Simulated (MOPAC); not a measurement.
# C3H3F3O (3,3,3-trifluoropropanal) at PM7

What is the vertical ionisation energy of C3H3F3O (3,3,3-trifluoropropanal) at PM7? 

The results are computed with MOPAC 23.2.5.

18 further runs of the same task are left out: 1 that didn't finish, 17 set aside as unsound or not needed.

**1. The molecule**

The species is C3H3F3O (10 atoms), meant as a singlet with charge 0. As SMILES, `O=CCC(F)(F)F`. The shape was relaxed beforehand at PM7. This is one conformer, not always the lowest.

Bond lengths: O1–C2 1.201 Å, C2–C3 1.515 Å, C3–C4 1.524 Å, C4–F5 1.334 Å, C4–F6 1.330 Å, C4–F7 1.330 Å, C2–H8 1.095 Å, C3–H9 1.113 Å, C3–H10 1.113 Å. Some angles: O1–C2–C3 120.7°, C2–C3–C4 109.7°, C3–C4–F5 113.6°, C3–C4–F6 113.7°, C3–C4–F7 113.7°, F5–C4–F6 104.7°, F5–C4–F7 104.7°, F6–C4–F7 105.3°, O1–C2–H8 122.8°, C3–C2–H8 116.5°.

**2. The harmonic vibrations at PM7**

File c3h3f3o.mop:

```
THERMO(298,398,100) FORCE PM7 AUX(PRECISION=9) THREADS=1


O     -1.123069 +1    -1.585833 +1     0.161643 +1
C     -0.341092 +1    -1.060251 +1     0.906066 +1
C      0.383240 +1     0.206750 +1     0.498785 +1
C     -0.039530 +1     0.609048 +1    -0.908825 +1
F      0.555707 +1     1.719237 +1    -1.348862 +1
F     -1.341450 +1     0.853257 +1    -1.027754 +1
F      0.232017 +1    -0.309140 +1    -1.831953 +1
H     -0.111003 +1    -1.456919 +1     1.900166 +1
H      1.484703 +1     0.054786 +1     0.554457 +1
H      0.168444 +1     1.021944 +1     1.226110 +1
```

The run is started by

```bash
$ mopac c3h3f3o.mop
```

c3h3f3o.out:

```text
MOPAC v23.2.5
PM7 CALCULATION RESULTS
[...]
           Empirical Formula: C3 H3 O F3  =    10 atoms
      MOLECULAR POINT GROUP   :   Cs
[...]
 DIPOLE           X         Y         Z       TOTAL
 POINT-CHG.     4.409    -2.441     0.033     5.040
 HYBRID        -0.285     0.469    -0.003     0.548
 SUM            4.125    -1.972     0.031     4.572
          GRADIENT NORM =   0.04265
[...]
          ZERO POINT ENERGY      37.337 KCAL/MOL
[...]
 FREQUENCY            50.35         C  3 -- C  4         +19.0% (588.1%)      0.0%
[...]
 FREQUENCY            95.24         C  2 -- C  3         +32.0% (463.8%)      0.0%
[...]
 FREQUENCY          1846.76         O  1 -- C  2         +57.7% ( 99.2%)    100.0%
[...]
 FREQUENCY          2644.64         C  3 -- H  9         +49.1% ( 72.5%)     98.0%
[...]
 FREQUENCY          2656.91         C  2 -- H  8         +97.2% ( 99.9%)     99.9%
[...]
 FREQUENCY          2732.95         C  3 -- H 10         +49.3% ( 69.0%)     96.0%
[...]
   TEMP. (K)   PARTITION FUNCTION   H.O.F.    ENTHALPY  HEAT CAPACITY ENTROPY
                                   KCAL/MOL   CAL/MOLE    CAL/K/MOL  CAL/K/MOL
 298.00  VIB.     0.5928D+02                  2591.8359    16.6713    16.8097
         ROT.     0.1921D+06                   888.2803     2.9808    27.1565
         INT.     0.1139D+08                  3480.1162    19.6521    43.9663
         TRA.     0.1147D+28                  1480.4672     4.9680    40.0549
         TOT.                     -198.306    4960.5834    24.6201    84.0212
 298.00  VIB.     0.5928D+02                  2591.8359    16.6713    16.8097
         ROT.     0.1921D+06                   888.2803     2.9808    27.1565
[...]
           FORCE CONSTANT IN CARTESIAN COORDINATES (Millidynes/A)
    ATOM   CHEMICAL       X               Y               Z
   NUMBER   SYMBOL  FORCE CONSTANT  FORCE CONSTANT  FORCE CONSTANT
      1       O       14.515096        1.037551        0.294774
      2       C       15.406622        6.681460        2.786655
      3       C        7.342248        7.193462        6.218520
      4       C       10.532254       10.249554       11.449792
      5       F        2.583581        7.494153        0.811459
      6       F        3.983585        0.862632        6.238281
      7       F        3.948608        0.859975        6.275916
      8       H        1.799087        3.027033        0.326897
      9       H        2.001702        0.807588        2.641565
     10       H        1.987382        0.810884        2.652590
[...]
 * JOB ENDED NORMALLY *
[...]
```

Run time: 0.16 s. Hardware: 1 thread of Arm Neoverse V1, shared host.

**3. The doublet cation: a single-point energy at PM7**

File mol.mop:

```
PM7 CHARGE=1 1SCF DISP AUX(PRECISION=6) T=10M THREADS=1
C3H3F3O energy

O -1.123069 1 -1.585833 1 0.161643 1
C -0.341092 1 -1.060251 1 0.906066 1
C 0.383240 1 0.206750 1 0.498785 1
C -0.039530 1 0.609048 1 -0.908825 1
F 0.555707 1 1.719237 1 -1.348862 1
F -1.341450 1 0.853257 1 -1.027754 1
F 0.232017 1 -0.309140 1 -1.831953 1
H -0.111003 1 -1.456919 1 1.900166 1
H 1.484703 1 0.054786 1 0.554457 1
H 0.168444 1 1.021944 1 1.226110 1
```

The run is started by

```bash
$ mopac mol.mop
```

mol.out:

```text
MOPAC v23.2.5
PM7 CALCULATION RESULTS
[...]
           Empirical Formula: C3 H3 O F3  =    10 atoms
      MOLECULAR POINT GROUP   :   Cs
[...]
     SCF FIELD WAS ACHIEVED
[...]
                              SUM =         41.67728 KCAL/MOL = FINAL HEAT OF FORMATION
          TOTAL ENERGY            =      -2091.52493 EV
          ELECTRONIC ENERGY       =      -6552.64418 EV
          CORE-CORE REPULSION     =       4461.11925 EV
          COSMO AREA              =        117.81 SQUARE ANGSTROMS
          COSMO VOLUME            =        107.14 CUBIC ANGSTROMS
          IONIZATION POTENTIAL    =         19.003982 EV
          ALPHA SOMO LUMO (EV)    =        -19.004 -7.744
          BETA  SOMO LUMO (EV)    =        -19.124 -9.869
          NO. OF ALPHA ELECTRONS  =         21
          NO. OF BETA  ELECTRONS  =         20
          MOLECULAR WEIGHT        =        112.0513         POINT GROUP:  Cs
[...]
                             CARTESIAN COORDINATES
   1    O       -1.123069000    -1.585833000     0.161643000
   2    C       -0.341092000    -1.060251000     0.906066000
   3    C        0.383240000     0.206750000     0.498785000
   4    C       -0.039530000     0.609048000    -0.908825000
   5    F        0.555707000     1.719237000    -1.348862000
   6    F       -1.341450000     0.853257000    -1.027754000
   7    F        0.232017000    -0.309140000    -1.831953000
   8    H       -0.111003000    -1.456919000     1.900166000
   9    H        1.484703000     0.054786000     0.554457000
  10    H        0.168444000     1.021944000     1.226110000
           Empirical Formula: C3 H3 O F3  =    10 atoms
[...]
              NET ATOMIC CHARGES AND DIPOLE CONTRIBUTIONS
  ATOM NO.   TYPE          CHARGE      No. of ELECS.   s-Pop       p-Pop
    1          O           0.303399        5.6966     1.90129     3.79531
    2          C           0.190206        3.8098     1.19293     2.61686
    3          C          -0.357370        4.3574     1.09105     3.26632
    4          C           0.476520        3.5235     1.14474     2.37874
    5          F          -0.107592        7.1076     1.97079     5.13680
    6          F          -0.154558        7.1546     1.96941     5.18515
    7          F          -0.154559        7.1546     1.96942     5.18514
    8          H           0.284043        0.7160     0.71596
    9          H           0.259865        0.7401     0.74014
   10          H           0.260046        0.7400     0.73995
 DIPOLE           X         Y         Z       TOTAL
 POINT-CHG.     0.905    -4.789     8.665     9.942
 HYBRID        -0.326    -0.301    -0.198     0.486
 SUM            0.579    -5.090     8.467     9.896
[...]
                    (S**2)  =    0.768299
[...]
 * JOB ENDED NORMALLY *
[...]
```

Run time: 0.04 s. Hardware: 1 thread of Arm Neoverse V1, shared host.

**4. Results**

At PM7:

| quantity | value |
| --- | --- |
| run 2, PM7: heat of formation | -198.3 kcal/mol |
| run 2, PM7: lowest harmonic wavenumber | 50 cm⁻¹ |
| run 2, PM7: highest harmonic wavenumber | 2733 cm⁻¹ |
| run 2, PM7: zero-point energy | 156.2 kJ/mol |
| doublet cation: total energy | -76.86212 Eh |
| doublet cation: HOMO energy (over α and β) | -19.00 eV |
| doublet cation: LUMO energy (over α and β) | -9.87 eV |
| doublet cation: dispersion energy | -1.88 kJ/mol |
| doublet cation: heat of formation | 41.7 kcal/mol |
| doublet cation: ⟨S²⟩ | 0.768 |
| vertical ionisation energy (to the doublet cation) | 10.407 eV |

What this shows: Removing an electron at fixed nuclei costs 10.41 eV (240 kcal/mol). All 24 modes (run 2, PM7) are real, so the shape is a minimum at this level.
